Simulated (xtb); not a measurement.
# C3H8BP (SMILES C#CC[BH2-][PH3+]): GFN2-xTB

Aim: the energy change on altering one bond length of C3H8BP at GFN2-xTB, from 2 runs. 

Program for the calculation: xtb 6.7.1.

10 further runs of the same task are left out: 10 set aside as unsound or not needed.

**1. The system as given**

C3H8BP: 13 atoms, total charge 0, spin state singlet. As SMILES, `C#CC[BH2-][PH3+]`. The shape is that of a GFN2-xTB optimisation. This is one conformer, not always the lowest.

Bond lengths: C1–C2 1.197 Å, C2–C3 1.444 Å, C3–B4 1.647 Å, B4–P5 1.922 Å, C1–H6 1.049 Å, C3–H7 1.097 Å, C3–H8 1.097 Å, B4–H9 1.192 Å, B4–H10 1.192 Å, P5–H11 1.386 Å, P5–H12 1.385 Å, P5–H13 1.385 Å. Some angles: C1–C2–C3 179.4°, C2–C3–B4 111.5°, C3–B4–P5 103.0°, C2–C1–H6 179.8°, C2–C3–H7 107.8°, C2–C3–H8 107.8°, B4–C3–H7 111.2°, B4–C3–H8 111.2°, C3–B4–H9 114.3°, C3–B4–H10 114.3°.

**2. Energy and forces at GFN2-xTB**

coord

```
$coord
     -3.691220936493      4.277338391307      2.185600543958  c
     -2.408947274628      2.447611071138      1.827213984423  c
     -0.859409646957      0.248574574433      1.368312892319  c
      0.506881238408      0.379154649645     -1.425288134976  b
      2.419208487485     -2.707580694103     -1.541846442343  p
     -4.812130884576      5.880959980664      2.505153231633  h
     -2.070421736662     -1.426573148741      1.534552099502  h
      0.547756014484      0.134680780902      2.887350340338  h
     -0.922734369394      0.264429376619     -3.162551155867  h
      2.025238385023      2.030038289379     -1.638316961006  h
      3.904400940612     -3.401903866813     -3.583884492614  h
      1.153621107300     -4.983529044079     -1.276075360176  h
      4.207777572659     -3.143181463090      0.319817249332  h
$end
```

Started as:

```bash
$ xtb coord -c 0 -u 0 --json --grad --gfn 2 | tee run.log
```

The program printed:

```text
* xtb version 6.7.1
[...]
          :  # basis functions                  34          :
[...]
          :  # electrons                        28          :
[...]
          :  Hamiltonian                  GFN2-xTB          :
[...]
          :  net charge                          0          :
          :  unpaired electrons                  0          :
[...]
   *** convergence criteria satisfied after 13 iterations ***
[...]
         ::                     SUMMARY                     ::
         :::::::::::::::::::::::::::::::::::::::::::::::::::::
         :: total energy             -14.161040032999 Eh    ::
         :: gradient norm              0.000697984006 Eh/a0 ::
         :: HOMO-LUMO gap              4.356390858984 eV    ::
         ::.................................................::
         :: SCC energy               -14.415628018453 Eh    ::
         :: -> isotropic ES            0.037121925451 Eh    ::
         :: -> anisotropic ES          0.007081758143 Eh    ::
         :: -> anisotropic XC          0.012502959873 Eh    ::
         :: -> dispersion             -0.007943138000 Eh    ::
         :: repulsion energy           0.254587985454 Eh    ::
         :: add. restraining           0.000000000000 Eh    ::
         :: total charge               0.000000000000 e     ::
         :::::::::::::::::::::::::::::::::::::::::::::::::::::
[...]
        14        2.0000           -0.3597266              -9.7887 (HOMO)
        15                         -0.1996321              -5.4323 (LUMO)
[...]
     #   Z          covCN         q      C6AA      α(0)
     1   6 c        1.909    -0.136    34.937     9.546
     2   6 c        1.963    -0.026    31.771     9.103
     3   6 c        3.785    -0.109    22.600     6.772
     4   5 b        3.701     0.164    19.772     7.196
     5  15 p        3.955     0.050   158.026    22.582
     6   1 h        0.928     0.054     2.270     2.356
     7   1 h        0.924     0.023     2.693     2.567
     8   1 h        0.924     0.023     2.694     2.567
     9   1 h        0.931    -0.101     5.597     3.699
    10   1 h        0.931    -0.101     5.595     3.699
    11   1 h        0.977     0.057     2.232     2.335
    12   1 h        0.977     0.052     2.290     2.364
    13   1 h        0.977     0.052     2.292     2.366
[...]
molecular dipole:
                 x           y           z       tot (Debye)
 q only:        0.956      -1.303      -0.337
   full:        1.027      -1.577      -0.156       4.801
molecular quadrupole (traceless):
[...]
          | TOTAL ENERGY              -14.161040032999 Eh   |
          | GRADIENT NORM               0.000697984006 Eh/α |
          | HOMO-LUMO GAP               4.356390858984 eV   |
           -------------------------------------------------
[...]
```

Standard error:

```text
normal termination of xtb
```

Run time: 0.025 s. Hardware: 1 thread of AMD EPYC 9R45 (Zen 5), shared host.

**3. The distorted shape, same level**

.CHRG

```
0
```

.UHF

```
0
```

struc.tmol

```
$coord
     -3.501386608917      4.618724974625      2.145734881633  c
     -2.219112947053      2.788997654456      1.787348322098  c
     -0.669575319382      0.589961157751      1.328447229994  c
      0.696715565984      0.720541232963     -1.465153797302  b
      2.609042815060     -2.366194110784     -1.581712104669  p
     -4.622296557000      6.222346563982      2.465287569308  h
     -1.880587409087     -1.085186565423      1.494686437177  h
      0.737590342059      0.476067364220      2.847484678013  h
     -0.732900041818      0.605815959937     -3.202416818193  h
      2.215072712598      2.371424872697     -1.678182623331  h
      4.094235268187     -3.060517283494     -3.623750154939  h
      1.153621107300     -4.983529044079     -1.276075360176  h
      4.397611900235     -2.801794879772      0.279951587007  h
$end
```

Started as:

```bash
$ xtb struc.tmol --grad | tee out.txt
```

The program printed:

```text
* xtb version 6.7.1
[...]
          :  # basis functions                  34          :
[...]
          :  # electrons                        28          :
[...]
          :  Hamiltonian                  GFN2-xTB          :
[...]
          :  net charge                          0          :
          :  unpaired electrons                  0          :
[...]
   *** convergence criteria satisfied after 13 iterations ***
[...]
         ::                     SUMMARY                     ::
         :::::::::::::::::::::::::::::::::::::::::::::::::::::
         :: total energy             -14.150394236189 Eh    ::
         :: gradient norm              0.061149361573 Eh/a0 ::
         :: HOMO-LUMO gap              3.521480920605 eV    ::
         ::.................................................::
         :: SCC energy               -14.396854353923 Eh    ::
         :: -> isotropic ES            0.036694960416 Eh    ::
         :: -> anisotropic ES          0.006522971081 Eh    ::
         :: -> anisotropic XC          0.013231274766 Eh    ::
         :: -> dispersion             -0.007934170402 Eh    ::
         :: repulsion energy           0.246460117734 Eh    ::
         :: add. restraining           0.000000000000 Eh    ::
         :: total charge              -0.000000000000 e     ::
         :::::::::::::::::::::::::::::::::::::::::::::::::::::
[...]
        14        2.0000           -0.3604850              -9.8093 (HOMO)
        15                         -0.2310729              -6.2878 (LUMO)
[...]
     #   Z          covCN         q      C6AA      α(0)
     1   6 c        1.909    -0.136    34.938     9.546
     2   6 c        1.963    -0.027    31.780     9.104
     3   6 c        3.785    -0.109    22.608     6.773
     4   5 b        3.701     0.163    19.793     7.200
     5  15 p        3.912     0.078   156.794    22.493
     6   1 h        0.928     0.054     2.267     2.354
     7   1 h        0.924     0.025     2.661     2.551
     8   1 h        0.924     0.023     2.694     2.567
     9   1 h        0.931    -0.099     5.537     3.679
    10   1 h        0.931    -0.093     5.336     3.612
    11   1 h        0.977     0.061     2.183     2.309
    12   1 h        0.934     0.006     2.960     2.690
    13   1 h        0.977     0.056     2.242     2.340
[...]
molecular dipole:
                 x           y           z       tot (Debye)
 q only:        1.012      -1.166      -0.349
   full:        1.104      -1.425      -0.173       4.604
molecular quadrupole (traceless):
[...]
          | TOTAL ENERGY              -14.150394236189 Eh   |
          | GRADIENT NORM               0.061149361573 Eh/α |
          | HOMO-LUMO GAP               3.521480920605 eV   |
           -------------------------------------------------
[...]
```

Standard error:

```text
normal termination of xtb
```

Wall time 0.025 s (1 thread of AMD EPYC 9R45 (Zen 5), shared host).

**4. Outcome**

Level: GFN2-xTB.

| quantity | value |
| --- | --- |
| first shape: total energy | -14.16104 Eh |
| first shape: dipole moment | 4.80 D |
| first shape: HOMO energy | -9.79 eV |
| first shape: LUMO energy | -5.43 eV |
| first shape: HOMO–LUMO gap | 4.36 eV |
| first shape: dispersion energy | -20.85 kJ/mol |
| first shape: largest force on an atom | 0.024 eV/Å |
| first shape: mean polarisability (D4 model) | 77.1 bohr³ |
| distorted shape: total energy | -14.15039 Eh |
| distorted shape: dipole moment | 4.60 D |
| distorted shape: HOMO energy | -9.81 eV |
| distorted shape: LUMO energy | -6.29 eV |
| distorted shape: HOMO–LUMO gap | 3.52 eV |
| distorted shape: dispersion energy | -20.83 kJ/mol |
| distorted shape: largest force on an atom | 2.300 eV/Å |
| distorted shape: mean polarisability (D4 model) | 77.2 bohr³ |
| energy change with the P5–H12 bond stretched from 1.385 to 1.593 Å | 0.290 eV |

What this shows: With the P5–H12 bond stretched from 1.385 to 1.593 Å the energy rises by 0.29 eV (6.7 kcal/mol). Mulliken charges (distorted shape) run from -0.14 on C1 to +0.16 on B4.
